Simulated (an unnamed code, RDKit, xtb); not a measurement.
# Isomers of C4H13BN2, a sample narrowed down

Which of a sample of isomers of C4H13BN2 is the most stable in the gas at 298.15 K, and what are its properties? The sample is small against all isomers, and the most stable one of this formula need not be in it.

Plan: many cheap relaxations first (GFN2-xTB), then density-functional screening, relaxation at B3LYP/def2-SVP, vibrations (at GFN2-xTB) and a final energy. The numbers are computed, not measured.

1 further run of the same task is left out (set aside as unsound or not needed).

## 1. Drawing up candidates

Isomers were taken from a list of plausible structures; this is a sample, not all of them. That gives 14 candidates.

```tsv
label	SMILES	spin
c144	CC[C@H](C)NBN	singlet
c236	CCCNB(C)N	singlet
c237	CB(N)NC(C)C	singlet
c242	C=CC[N@H+](C)[BH2-]N	singlet
c278	CN(C)BN(C)C	singlet
c439	CCN[C@@H]1[BH2-][NH2+]C1	singlet
c492	CNBNC(C)C	singlet
c629	CC1(C)C[B@H-](N)[NH2+]1	singlet
c632	[NH3+][BH2-]N1CCCC1	singlet
c649	CC(C)CB(N)N	singlet
c680	[BH3-][NH2+][C@@H]1CC[C@H]1N	singlet
c704	C=C[N+](C)(C)[BH2-]N	singlet
c913	CC(C)(C)NBN	singlet
c920	C=CC[B@H-](N)[NH2+]C	singlet
```

Candidates are built by distance geometry, with a force field where one applies, in up to four conformers (letters a to d).

Q: Predict the outcome of this search (final energies at CCSD(T)/def2-SVP + MP2/def2-TZVPP - MP2/def2-SVP).

| quantity | value |
| --- | --- |
| lowest structure found | CC(C)CB(N)N, singlet |
| next finalist | CB(N)NC(C)C, singlet, 1.6 kcal/mol higher in G |
| share at equilibrium, among the finalists | 93.9 % |

The search ends on `CC(C)CB(N)N`. The margin, 1.6 kcal/mol, is modest. r2SCAN-D4/def2-SVP, B3LYP/def2-SVP, HF/def2-SVP and MP2/def2-SVP already put its bonding pattern lowest among the structures in one piece; GFN2-xTB favours the singlet CC(C)(C)NBN; HF/STO-3G favours the singlet CB(N)NC(C)C (c237d, not a finalist). 6 minima inside the window were never screened. The search is not exhaustive (a finite list of starts, one conformer a finalist), so a lower isomer can't be ruled out. Only 14 drawn patterns were tried, so whole families of isomers are missing, and the result ranks this sample alone.
